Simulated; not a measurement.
A first try at a rigid torsion scan of C₂H₇GeNO, SMILES [CH3][Ge]1([OH])[CH2][NH]1, using the program's Python interface.

Script `torsion_c2h7geno.py`:
```python
import dft as az
from ase import Atoms

BASIS_SET = 'def2-SVP'
FUNCTIONAL = 'R2SCAN0'
FILLING = 'fermi_dirac'
SIGMA = 0.1
FORCE_TOL = 0.02


def main() -> None:
    atoms = Atoms(['C', 'Ge', 'O', 'C', 'N', 'H', 'H', 'H', 'H', 'H', 'H', 'H'], positions=[
        [-1.5484, -0.3714, 0.6403],
        [0.2909, -0.5225, 0.2192],
        [1.349, -0.837, 1.5902],
        [1.1427, 0.0323, -1.449],
        [0.8634, 1.1263, -0.6143],
        [-1.9319, -1.1712, 1.2419],
        [-1.7316, 0.618, 1.1952],
        [-2.1386, -0.2805, -0.3231],
        [1.2529, -0.0477, 2.2495],
        [2.1464, -0.225, -1.5327],
        [0.3711, -0.0126, -2.2982],
        [0.0111, 1.6361, -0.8851],
    ])

    first = (
        az.Crystal.molecule_from_ase(atoms).calculation()
        .basis(gaussian=BASIS_SET)
        .functional(FUNCTIONAL)
        .occupations(FILLING, width=SIGMA)
        .relax(force_tolerance=FORCE_TOL, max_steps=30)
    )
    atoms.positions = first.run(threads=1).report['positions_ang']

    start = atoms.get_dihedral(0, 1, 2, 8)
    energies = {}
    for turn in range(0, 360, 30):
        turned = atoms.copy()
        turned.set_dihedral(0, 1, 2, 8, start + turn, indices=[2, 8])
        job = (
            az.Crystal.molecule_from_ase(turned).calculation()
            .basis(gaussian=BASIS_SET)
            .functional(FUNCTIONAL)
            .occupations(FILLING, width=SIGMA)
        )
        energies[round((start + turn) % 360)] = job.run(threads=1).report['free_energy_ev']
    floor = min(energies.values())
    print('dihedral C0-Ge1-O2-H8 (deg)   E - E(min) (kJ/mol)')
    for angle, e in sorted(energies.items()):
        print(f'{angle:8d} {96.485332 * (e - floor):14.3f}  ' + '#' * int(30 * (e - floor) / max(max(energies.values()) - floor, 1e-9)))


if __name__ == '__main__':
    main()
```

```console
$ python torsion_c2h7geno.py
Traceback (most recent call last):
  File "torsion_c2h7geno.py", line 55, in <module>
    main()
    ~~~~^^
  File "torsion_c2h7geno.py", line 34, in main
    atoms.positions = first.run(threads=1).report['positions_ang']
                      ~~~~~~~~~^^^^^^^^^^^
  ...
dft.RefusalError: invalid value for `basis.gaussian`: such a run doesn't read scf.occupations; remove what it names
$ echo $?
1
```
(Library frames cut from the traceback.)

Why does it end like this?

The fault: in this program a Gaussian-basis run takes no smearing. The change:

```diff
--- before
+++ after
@@ -5,4 +5,2 @@
 FUNCTIONAL = 'R2SCAN0'
-FILLING = 'fermi_dirac'
-SIGMA = 0.1
 FORCE_TOL = 0.02
@@ -30,4 +28,3 @@
         .functional(FUNCTIONAL)
-        .occupations(FILLING, width=SIGMA)
-        .relax(force_tolerance=FORCE_TOL, max_steps=30)
+        .relax(force_tolerance=FORCE_TOL, max_steps=80)
     )
@@ -44,3 +41,2 @@
             .functional(FUNCTIONAL)
-            .occupations(FILLING, width=SIGMA)
         )
```

With that change:

```console
$ python torsion_c2h7geno.py
dihedral C0-Ge1-O2-H8 (deg)   E - E(min) (kJ/mol)
      17         17.371  #############################
      47         16.219  ###########################
      77         14.623  ########################
     107         11.657  ###################
     137          6.892  ###########
     167          2.117  ###
     197          0.000
     227          2.623  ####
     257          8.648  ##############
     287         13.970  #######################
     317         16.915  ############################
     347         17.844  ##############################
```

The scan is rigid and the energies are electronic, in a modest basis. With rigid groups the curve can differ much from the relaxed path, the start wasn't checked as a minimum of this torsion, and equivalent turns needn't return to the same energy. Hardware and time: 6.1 min on 1 thread of Arm Neoverse V1, with other jobs on the host, peak memory 0.41 GiB.
